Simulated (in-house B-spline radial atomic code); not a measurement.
**Sg³⁶⁺: binding energies from hole states**

How much more does a second hole in Sg³⁶⁺ cost because of the first?

Method: Dirac-Hartree-Fock, average of configuration, Fermi nucleus, basis-set limit. Code: in-house B-spline radial atomic code version 1.

## Step 1: The system

- element: seaborgium (Z = 106)
- charge: +36
- electrons: 70
- configuration: [Xe] 4f14 5d2
- Hamiltonian: Dirac-Coulomb
- nucleus: Fermi, rms radius 5.967 fm

Outer shells as boxes (Hund's rule):

[Xe] 4f14 5d2
```
[Xe] core
4f [↑↓][↑↓][↑↓][↑↓][↑↓][↑↓][↑↓]
5d [↑ ][↑ ][  ][  ][  ]
```

The boxes draw the filling by Hund's rule, which heavy ions in jj coupling don't follow; these runs average over all states of the configuration.

Input settings:

```ini
Z = 106
electrons = 70.0
configuration = [Xe] 4f14 5d2
hamiltonian = dirac
method = hf
spin_polarised = False
nucleus = fermi
rms_radius = 5.966643181944908
mass_number = 269
atomic_mass = 269.128495
speed_of_light = 137.035999084
```

From the earlier run of the reference: total energy -40119.601738 hartree. Levels, eight at most:

```csv
orbital,occupation,energy (eV),<r> (bohr)
4d5/2,6,-2391.50,0.2881
4f5/2,6,-1936.85,0.2668
4f7/2,8,-1909.42,0.2717
5s1/2,2,-1659.46,0.4823
5p1/2,2,-1551.85,0.4881
5p3/2,4,-1374.82,0.5471
5d3/2,0.8,-1223.92,0.5619
5d5/2,1.2,-1194.35,0.5776
```

Single holes known from earlier runs (ΔSCF): 1s 167174.5 eV, 2p3/2 25220.0 eV, 3d3/2 6842.01 eV, 4p1/2 3379.74 eV, 5p3/2 1374.10 eV, 5d 1205.55 eV.

## Step 2: The 4p1/2 and 4p1/2 holes

In configurations, a minus sign after the shell means j = l − 1/2 and a plus sign j = l + 1/2; the count of electrons follows.

The settings differ from step 1 so:

```diff
@@ -1,4 +1,4 @@
 Z = 106
-electrons = 70.0
-configuration = [Xe] 4f14 5d2
+electrons = 68.0
+configuration = 1s2 2s2 2p6 3s2 3p6 3d10 4s2 4p+4 4d10 4f14 5s2 5p6 5d2
 hamiltonian = dirac
```

The program writes no log. Results of the run, from its result record (rounded, main fields):

```text
{
  "status": "converged",
  "iterations": 9,
  "energy [hartree]": {"total": -39868.0963418, "kinetic": 53871.5197646, "nuclear": -104132.706789, "coulomb": 10936.7506775, "exact_exchange": -543.659994384},
  "breit [hartree]": {"gaunt": 70.27175, "retardation": -7.21141, "frequency_dependence": -2.020494},
  "qed [hartree]": {"self_energy": 64.99394, "uehling": -20.74995, "wichmann_kroll": 1.264726},
  "recoil [hartree]": 0.04299808,
  "total_with_corrections [hartree]": -39761.5047809,
  "orbitals [hartree, bohr; first row names the columns]": [
    ["name", "occ", "eps", "<r>"],
    ["1s1/2", 2.0, -6156.6909, 0.010876],
    ["2s1/2", 2.0, -1267.384, 0.044668],
    ["2p1/2", 2.0, -1229.9243, 0.035279],
    ["2p3/2", 4.0, -936.71035, 0.047559],
    ["3s1/2", 2.0, -374.07686, 0.11724],
    ["3p1/2", 2.0, -356.52048, 0.10922],
    ["3p3/2", 4.0, -285.90808, 0.13073],
    ["3d3/2", 4.0, -259.4999, 0.1119],
    ["3d5/2", 6.0, -246.704, 0.11801],
    ["4s1/2", 2.0, -138.11994, 0.24983],
    ["4p3/2", 4.0, -109.75254, 0.28321],
    ["4d3/2", 4.0, -96.554994, 0.27506],
    ["4d5/2", 6.0, -93.490684, 0.28474],
    ["4f5/2", 6.0, -76.86717, 0.26242],
    ["4f7/2", 8.0, -76.006572, 0.26702],
    ["5s1/2", 2.0, -65.105605, 0.47435],
    ["5p1/2", 2.0, -61.010124, 0.47929],
    ["5p3/2", 4.0, -54.303142, 0.53593],
    ["5d3/2", 0.8, -48.670064, 0.54779],
    ["5d5/2", 1.2, -47.554715, 0.56261]
  ],
  "sum_r [bohr^k]": {"-1": 982.8917, "1": 15.81962, "2": 5.852362},
  "energy_minus_base [hartree]": 251.505397,
  "energy_minus_base_with_corrections [hartree]": 250.677167
}
```

It took 0.72 s on 1 thread, shared host.

energy_minus_base is the energy less that of the reference run.

## Step 3: The 3d3/2 and 5d holes

The settings differ from step 2 so:

```diff
@@ -2,3 +2,3 @@
 electrons = 68.0
-configuration = 1s2 2s2 2p6 3s2 3p6 3d10 4s2 4p+4 4d10 4f14 5s2 5p6 5d2
+configuration = 1s2 2s2 2p6 3s2 3p6 3d-3 3d+6 4s2 4p6 4d10 4f14 5s2 5p6 5d1
 hamiltonian = dirac
```

Main fields:

```text
{
  "status": "converged",
  "iterations": 9,
  "energy [hartree]": {"total": -39821.9032307, "kinetic": 53959.1906279, "nuclear": -104169.136699, "coulomb": 10931.2363007, "exact_exchange": -543.193459821},
  "breit [hartree]": {"gaunt": 70.3832, "retardation": -7.210941, "frequency_dependence": -1.996261},
  "qed [hartree]": {"self_energy": 65.15592, "uehling": -20.80905, "wichmann_kroll": 1.269},
  "recoil [hartree]": 0.04287817,
  "total_with_corrections [hartree]": -39715.0684797,
  "orbitals [hartree, bohr; first row names the columns]": [
    ["name", "occ", "eps", "<r>"],
    ["1s1/2", 2.0, -6157.2243, 0.010878],
    ["2s1/2", 2.0, -1268.9786, 0.044666],
    ["2p1/2", 2.0, -1231.5007, 0.035263],
    ["2p3/2", 4.0, -938.37041, 0.04755],
    ["3s1/2", 2.0, -374.54257, 0.11705],
    ["3p1/2", 2.0, -356.99287, 0.10888],
    ["3p3/2", 4.0, -286.20652, 0.13043],
    ["3d3/2", 3.0, -260.27046, 0.11207],
    ["3d5/2", 6.0, -247.3857, 0.11759],
    ["4s1/2", 2.0, -138.11062, 0.24944],
    ["4p1/2", 2.0, -129.86743, 0.24541],
    ["4p3/2", 4.0, -109.30039, 0.28302],
    ["4d3/2", 4.0, -96.457564, 0.27407],
    ["4d5/2", 6.0, -92.950891, 0.28465],
    ["4f5/2", 6.0, -76.281583, 0.26247],
    ["4f7/2", 8.0, -75.335145, 0.26682],
    ["5s1/2", 2.0, -64.768469, 0.47552],
    ["5p1/2", 2.0, -60.766634, 0.48041],
    ["5p3/2", 4.0, -54.006159, 0.53769],
    ["5d3/2", 0.4, -48.462694, 0.5499],
    ["5d5/2", 0.6, -47.341876, 0.56471]
  ],
  "sum_r [bohr^k]": {"-1": 983.2365, "1": 15.64399, "2": 5.63738},
  "energy_minus_base [hartree]": 297.698508,
  "energy_minus_base_with_corrections [hartree]": 297.113468
}
```

Run time: 0.77 s. Hardware: 1 thread, shared host.

Radial density 4πr²n(r) and radial functions P(r) = rR(r):

```csv
r (bohr),4πr²n,3d5/2,5d5/2
0.00111,58.04,0.0001,0.0001
0.00165,86.35,0.0005,0.0002
0.00244,120.6,0.0014,0.0005
0.00362,155.6,0.0041,0.0015
0.00537,179.1,0.0122,0.0044
0.00796,178.7,0.0350,0.0126
0.0118,160.3,0.0964,0.0346
0.0175,159.8,0.2501,0.0892
0.0259,196.5,0.5918,0.2076
0.0385,205.8,1.2447,0.4208
0.0571,168.2,2.1737,0.6696
0.0846,196.5,2.9314,0.6820
0.125,174.5,2.7552,0.0846
0.186,142.5,1.5444,-0.8541
0.276,141.5,0.4276,-0.6869
0.409,56.62,0.0458,0.9097
0.606,21.86,0.0014,1.5802
0.899,1.602,0.0000,0.6149
1.33,0.006327,0.0000,0.0527
1.98,3.268e-07,0.0000,0.0005
```

Clear maxima of the radial density (full grid of the record): 0.0065, 0.032, 0.10, 0.23 bohr.

## Step 4: The 2p3/2 and 5p3/2 holes

The settings differ from step 3 so:

```diff
@@ -2,3 +2,3 @@
 electrons = 68.0
-configuration = 1s2 2s2 2p6 3s2 3p6 3d-3 3d+6 4s2 4p6 4d10 4f14 5s2 5p6 5d1
+configuration = 1s2 2s2 2p-2 2p+3 3s2 3p6 3d10 4s2 4p6 4d10 4f14 5s2 5p-2 5p+3 5d2
 hamiltonian = dirac
```

Main fields:

```text
{
  "status": "converged",
  "iterations": 13,
  "energy [hartree]": {"total": -39140.219131, "kinetic": 53268.9371045, "nuclear": -102683.643666, "coulomb": 10800.9350162, "exact_exchange": -526.447585283},
  "breit [hartree]": {"gaunt": 66.88523, "retardation": -6.625546, "frequency_dependence": -1.562618},
  "qed [hartree]": {"self_energy": 64.69713, "uehling": -20.83247, "wichmann_kroll": 1.269754},
  "recoil [hartree]": 0.04347049,
  "total_with_corrections [hartree]": -39036.344178,
  "orbitals [hartree, bohr; first row names the columns]": [
    ["name", "occ", "eps", "<r>"],
    ["1s1/2", 2.0, -6170.4358, 0.010874],
    ["2s1/2", 2.0, -1275.3412, 0.044566],
    ["2p1/2", 2.0, -1240.9077, 0.035157],
    ["2p3/2", 3.0, -943.83714, 0.048244],
    ["3s1/2", 2.0, -376.30071, 0.11667],
    ["3p1/2", 2.0, -359.66442, 0.10837],
    ["3p3/2", 4.0, -287.49516, 0.12986],
    ["3d3/2", 4.0, -262.07084, 0.1109],
    ["3d5/2", 6.0, -248.59945, 0.11707],
    ["4s1/2", 2.0, -138.47778, 0.24891],
    ["4p1/2", 2.0, -130.38005, 0.24462],
    ["4p3/2", 4.0, -109.58191, 0.28282],
    ["4d3/2", 4.0, -96.913561, 0.27339],
    ["4d5/2", 6.0, -93.203429, 0.28393],
    ["4f5/2", 6.0, -76.405211, 0.26181],
    ["4f7/2", 8.0, -75.32479, 0.26668],
    ["5s1/2", 2.0, -64.811261, 0.47447],
    ["5p1/2", 2.0, -60.956708, 0.47924],
    ["5p3/2", 3.0, -55.958705, 0.53537],
    ["5d3/2", 0.8, -48.596571, 0.54829],
    ["5d5/2", 1.2, -47.352285, 0.56393]
  ],
  "sum_r [bohr^k]": {"-1": 969.2233, "1": 15.69015, "2": 5.651977},
  "energy_minus_base [hartree]": 979.382607,
  "energy_minus_base_with_corrections [hartree]": 975.83777
}
```

It took 1 s on 1 thread, shared host.

## Step 5: The 5d and 5d holes

The settings differ from step 4 so:

```diff
@@ -2,3 +2,3 @@
 electrons = 68.0
-configuration = 1s2 2s2 2p-2 2p+3 3s2 3p6 3d10 4s2 4p6 4d10 4f14 5s2 5p-2 5p+3 5d2
+configuration = 1s2 2s2 2p6 3s2 3p6 3d10 4s2 4p6 4d10 4f14 5s2 5p6
 hamiltonian = dirac
```

Main fields:

```text
{
  "status": "converged",
  "iterations": 9,
  "energy [hartree]": {"total": -40029.5100028, "kinetic": 54177.8126939, "nuclear": -104768.043414, "coulomb": 11116.2212846, "exact_exchange": -555.500567191},
  "breit [hartree]": {"gaunt": 71.01604, "retardation": -7.280586, "frequency_dependence": -1.991674},
  "qed [hartree]": {"self_energy": 65.10724, "uehling": -20.79676, "wichmann_kroll": 1.268259},
  "recoil [hartree]": 0.04253979,
  "total_with_corrections [hartree]": -39922.1449545,
  "orbitals [hartree, bohr; first row names the columns]": [
    ["name", "occ", "eps", "<r>"],
    ["1s1/2", 2.0, -6151.4309, 0.010878],
    ["2s1/2", 2.0, -1263.4067, 0.044683],
    ["2p1/2", 2.0, -1225.9838, 0.035283],
    ["2p3/2", 4.0, -932.77736, 0.047579],
    ["3s1/2", 2.0, -370.8659, 0.11734],
    ["3p1/2", 2.0, -353.53708, 0.10918],
    ["3p3/2", 4.0, -282.74762, 0.13091],
    ["3d3/2", 4.0, -256.29825, 0.11209],
    ["3d5/2", 6.0, -243.45734, 0.11818],
    ["4s1/2", 2.0, -136.3905, 0.25086],
    ["4p1/2", 2.0, -128.12212, 0.247],
    ["4p3/2", 4.0, -107.84272, 0.28505],
    ["4d3/2", 4.0, -94.975195, 0.27699],
    ["4d5/2", 6.0, -91.454851, 0.28746],
    ["4f5/2", 6.0, -74.799245, 0.26587],
    ["4f7/2", 8.0, -73.783319, 0.27073],
    ["5s1/2", 2.0, -64.111461, 0.47884],
    ["5p1/2", 2.0, -60.101271, 0.48409],
    ["5p3/2", 4.0, -53.447528, 0.54194]
  ],
  "sum_r [bohr^k]": {"-1": 988.8863, "1": 15.32937, "2": 5.396865},
  "energy_minus_base [hartree]": 90.0917357,
  "energy_minus_base_with_corrections [hartree]": 90.0369934
}
```

Run time: 0.64 s. Hardware: 1 thread, shared host.

## Step 6: The 1s and 1s holes

The settings differ from step 5 so:

```diff
@@ -2,3 +2,3 @@
 electrons = 68.0
-configuration = 1s2 2s2 2p6 3s2 3p6 3d10 4s2 4p6 4d10 4f14 5s2 5p6
+configuration = 2s2 2p6 3s2 3p6 3d10 4s2 4p6 4d10 4f14 5s2 5p6 5d2
 hamiltonian = dirac
```

Main fields:

```text
{
  "status": "converged",
  "iterations": 9,
  "energy [hartree]": {"total": -27750.1676626, "kinetic": 35159.1144389, "nuclear": -72682.3361792, "coulomb": 10230.1819982, "exact_exchange": -457.127920505},
  "breit [hartree]": {"gaunt": 24.96027, "retardation": -2.599385, "frequency_dependence": -0.1475207},
  "qed [hartree]": {"self_energy": 18.64096, "uehling": -5.174009, "wichmann_kroll": 0.3145131},
  "recoil [hartree]": 0.03714944,
  "total_with_corrections [hartree]": -27714.1356818,
  "orbitals [hartree, bohr; first row names the columns]": [
    ["name", "occ", "eps", "<r>"],
    ["2s1/2", 2.0, -1306.9744, 0.043963],
    ["2p1/2", 2.0, -1285.7188, 0.034311],
    ["2p3/2", 4.0, -970.95642, 0.046657],
    ["3s1/2", 2.0, -385.22794, 0.11515],
    ["3p1/2", 2.0, -371.15621, 0.10628],
    ["3p3/2", 4.0, -294.94927, 0.12806],
    ["3d3/2", 4.0, -268.30749, 0.10933],
    ["3d5/2", 6.0, -254.28986, 0.11553],
    ["4s1/2", 2.0, -141.45294, 0.24553],
    ["4p1/2", 2.0, -133.97087, 0.2401],
    ["4p3/2", 4.0, -112.00022, 0.27815],
    ["4d3/2", 4.0, -98.866124, 0.26941],
    ["4d5/2", 6.0, -94.989922, 0.28002],
    ["4f5/2", 6.0, -77.719521, 0.25833],
    ["4f7/2", 8.0, -76.591489, 0.26325],
    ["5s1/2", 2.0, -65.937988, 0.46862],
    ["5p1/2", 2.0, -62.157287, 0.47128],
    ["5p3/2", 4.0, -54.972886, 0.52946],
    ["5d3/2", 0.8, -49.228987, 0.54136],
    ["5d5/2", 1.2, -48.00011, 0.55695]
  ],
  "sum_r [bohr^k]": {"-1": 685.8108, "1": 16.02536, "2": 5.813176},
  "energy_minus_base [hartree]": 12369.4341,
  "energy_minus_base_with_corrections [hartree]": 12298.0463
}
```

It took 0.75 s on 1 thread, shared host.

## Step 7: What the holes cost

| two holes | ΔSCF (eV) | less the two single holes (eV) |
| --- | --- | --- |
| 4p1/2 and 4p1/2 | 6843.81 | 84.33 |
| 3d3/2 and 5d | 8100.79 | 53.23 |
| 2p3/2 and 5p3/2 | 26650.4 | 56.27 |
| 5d and 5d | 2451.52 | 40.42 |
| 1s and 1s | 336589.4 | 2240.43 |

What this shows: Two holes cost more than the sum of each, because the second electron leaves a more charged ion. The excess runs from 40.4 eV (5d and 5d) to 2240.4 eV (1s and 1s); it tends to be largest where both holes are compact. Two partly filled shells share a symmetry and can mix in the average, which may lower the energy, in these hole states: 3d3/2 and 5d; 2p3/2 and 5p3/2; 3d3/2. Values are for the free ion, measured from the vacuum level.
